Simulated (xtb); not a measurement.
# GeSiNH6O− (SMILES [NH2][GeH-][O][SiH3]): GFN1-xTB

Aim: the vertical ionisation energy of GeSiNH6O− at GFN1-xTB, from 2 runs. 

The calculation is run with xtb 6.7.1.

4 further runs of the same task are left out: 4 set aside as unsound or not needed.

### 1 The structure to begin with

The species is GeSiNH6O− (10 atoms), meant as a singlet with charge -1. SMILES: `[NH2][GeH-][O][SiH3]`. The shape comes from GFN2-xTB, which is rough for such elements, and wasn't checked as a minimum. This is one conformer, not always the lowest.

Bond lengths: N1–Ge2 1.931 Å, Ge2–O3 2.066 Å, O3–Si4 1.563 Å, N1–H5 1.016 Å, N1–H6 1.013 Å, Si4–H8 1.488 Å, Si4–H9 1.486 Å, Si4–H10 1.480 Å. Some angles: N1–Ge2–O3 96.5°, Ge2–O3–Si4 147.2°, Ge2–N1–H5 109.1°, Ge2–N1–H6 108.7°, O3–Si4–H8 108.3°, O3–Si4–H9 115.8°, O3–Si4–H10 114.1°, H5–N1–H6 105.5°, H8–Si4–H9 105.3°, H8–Si4–H10 106.9°. A long bond or contact: Ge2–H7 1.915 Å.

### 2 Energy and forces at GFN1-xTB

Contents of input.inp:

```
$chrg -1
$spin 0
$end
```

Contents of mol.xyz:

```xyz
10

N     -1.25807000     1.53185000    -0.99224000
Ge     0.12453000     0.55932000    -1.92576000
O      0.36577000    -0.92518000    -0.50906000
Si     0.52092000    -1.28419000     1.00421000
H     -2.03019000     0.90200000    -0.79248000
H     -0.90084000     1.81629000    -0.08836000
H      1.49009000     1.77028000    -1.34716000
H      0.07840000    -2.69215000     1.19762000
H     -0.30113000    -0.48142000     1.94615000
H      1.91051000    -1.19680000     1.50709000
```

The run is started by

```console
$ xtb mol.xyz -I input.inp --grad --gfn 1 --json > mol.out
```

Standard output:

```text
* xtb version 6.7.1
[...]
          :  # basis functions                  40          :
[...]
          :  # electrons                        26          :
[...]
          :  Hamiltonian                  GFN1-xTB          :
[...]
          :  net charge                         -1          :
          :  unpaired electrons                  0          :
[...]
   *** convergence criteria satisfied after 10 iterations ***
[...]
         ::                     SUMMARY                     ::
         :::::::::::::::::::::::::::::::::::::::::::::::::::::
         :: total energy             -14.978255854175 Eh    ::
         :: gradient norm              0.064400886975 Eh/a0 ::
         :: HOMO-LUMO gap              4.452920940611 eV    ::
         ::.................................................::
         :: SCC energy               -15.063900857811 Eh    ::
         :: -> electrostatic           0.168974001654 Eh    ::
         :: repulsion energy           0.089045136153 Eh    ::
         :: dispersion energy         -0.003400132517 Eh    ::
         :: halogen bond corr.         0.000000000000 Eh    ::
         :: add. restraining           0.000000000000 Eh    ::
         :: total charge              -1.000000000000 e     ::
         :::::::::::::::::::::::::::::::::::::::::::::::::::::
[...]
        13        2.0000           -0.1890692              -5.1448 (HOMO)
        14                         -0.0254273              -0.6919 (LUMO)
[...]
     #   Z sym  total        # sym  WBO       # sym  WBO       # sym  WBO
 ---------------------------------------------------------------------------
     1   7      3.014 --     2      1.049     5      0.968     6      0.964
     2  32      2.610 --     1      1.049     7      0.948     3      0.540
     3   8      2.393 --     4      1.800     2      0.540
     4  14      4.697 --     3      1.800     9      0.952    10      0.950
                             8      0.945
     5   1      0.993 --     1      0.968
     6   1      0.985 --     1      0.964
     7   1      0.967 --     2      0.948
     8   1      0.985 --     4      0.945
     9   1      0.985 --     4      0.952
    10   1      0.985 --     4      0.950
 ---------------------------------------------------------------------------
[...]
          | TOTAL ENERGY              -14.978255854175 Eh   |
          | GRADIENT NORM               0.064400886975 Eh/α |
          | HOMO-LUMO GAP               4.452920940611 eV   |
           -------------------------------------------------
[...]
```

Standard error:

```text
normal termination of xtb
```

Wall time 0.034 s (1 thread of Arm Neoverse N1, shared host).

### 3 Doublet neutral GeSiNH6O at the same level

Contents of struc.xyz:

```xyz
10

N     -1.25807000     1.53185000    -0.99224000
Ge     0.12453000     0.55932000    -1.92576000
O      0.36577000    -0.92518000    -0.50906000
Si     0.52092000    -1.28419000     1.00421000
H     -2.03019000     0.90200000    -0.79248000
H     -0.90084000     1.81629000    -0.08836000
H      1.49009000     1.77028000    -1.34716000
H      0.07840000    -2.69215000     1.19762000
H     -0.30113000    -0.48142000     1.94615000
H      1.91051000    -1.19680000     1.50709000
```

The run is started by

```console
$ xtb struc.xyz --json --gfn 1 --grad --uhf 1 -P 1 > struc.out
```

Standard output:

```text
* xtb version 6.7.1
[...]
          :  # basis functions                  40          :
[...]
          :  # electrons                        25          :
[...]
          :  Hamiltonian                  GFN1-xTB          :
[...]
          :  net charge                          0          :
          :  unpaired electrons                  1          :
[...]
   *** convergence criteria satisfied after 15 iterations ***
[...]
         ::                     SUMMARY                     ::
         :::::::::::::::::::::::::::::::::::::::::::::::::::::
         :: total energy             -14.682367377453 Eh    ::
         :: gradient norm              0.096553441175 Eh/a0 ::
         :: HOMO-LUMO gap              4.510397297595 eV    ::
         ::.................................................::
         :: SCC energy               -14.768012381089 Eh    ::
         :: -> electrostatic           0.067008728249 Eh    ::
         :: repulsion energy           0.089045136153 Eh    ::
         :: dispersion energy         -0.003400132517 Eh    ::
         :: halogen bond corr.         0.000000000000 Eh    ::
         :: add. restraining           0.000000000000 Eh    ::
         :: total charge              -0.000000000000 e     ::
         :::::::::::::::::::::::::::::::::::::::::::::::::::::
[...]
        13        1.0011           -0.4036996             -10.9852 (HOMO)
        14                         -0.2379455              -6.4748 (LUMO)
[...]
     #   Z sym  total        # sym  WBO       # sym  WBO       # sym  WBO
 ---------------------------------------------------------------------------
     1   7      3.096 --     2      1.083     5      0.937     6      0.932
     2  32      2.883 --     1      1.083     7      0.846     3      0.733
                             4      0.108
     3   8      2.412 --     4      1.597     2      0.733
     4  14      4.497 --     3      1.597     8      0.929    10      0.928
                             9      0.919     2      0.108
     5   1      0.965 --     1      0.937
     6   1      0.965 --     1      0.932
     7   1      0.968 --     2      0.846
     8   1      0.988 --     4      0.929
     9   1      0.987 --     4      0.919
    10   1      0.988 --     4      0.928
 ---------------------------------------------------------------------------
[...]
          | TOTAL ENERGY              -14.682367377453 Eh   |
          | GRADIENT NORM               0.096553441175 Eh/α |
          | HOMO-LUMO GAP               4.510397297595 eV   |
           -------------------------------------------------
[...]
```

Standard error:

```text
normal termination of xtb
```

It took 0.034 s on 1 thread of Arm Neoverse N1, shared host.

### 4 Summary of results

Level: GFN1-xTB.

```
                                             quantity         value
                      singlet GeSiNH6O−: total energy  -14.97826 Eh
                       singlet GeSiNH6O−: HOMO energy      -5.14 eV
                       singlet GeSiNH6O−: LUMO energy      -0.69 eV
                     singlet GeSiNH6O−: HOMO–LUMO gap       4.45 eV
                 singlet GeSiNH6O−: dispersion energy  -8.93 kJ/mol
          singlet GeSiNH6O−: largest force on an atom    2.162 eV/Å
               doublet neutral GeSiNH6O: total energy  -14.68237 Eh
              doublet neutral GeSiNH6O: dipole moment        3.47 D
doublet neutral GeSiNH6O: HOMO energy (partly filled)     -10.99 eV
                doublet neutral GeSiNH6O: LUMO energy      -6.47 eV
          doublet neutral GeSiNH6O: dispersion energy  -8.93 kJ/mol
   doublet neutral GeSiNH6O: largest force on an atom    2.914 eV/Å
  vertical detachment energy (to the doublet neutral)      8.052 eV
```

The vertical ionisation energy comes to 8.05 eV (186 kcal/mol). The largest force (singlet GeSiNH6O−) is 2.16 eV/Å: the shape isn't a stationary point for this species at this level. xTB total energies overstate such differences by several eV unless an empirical shift is taken off; none is applied here.
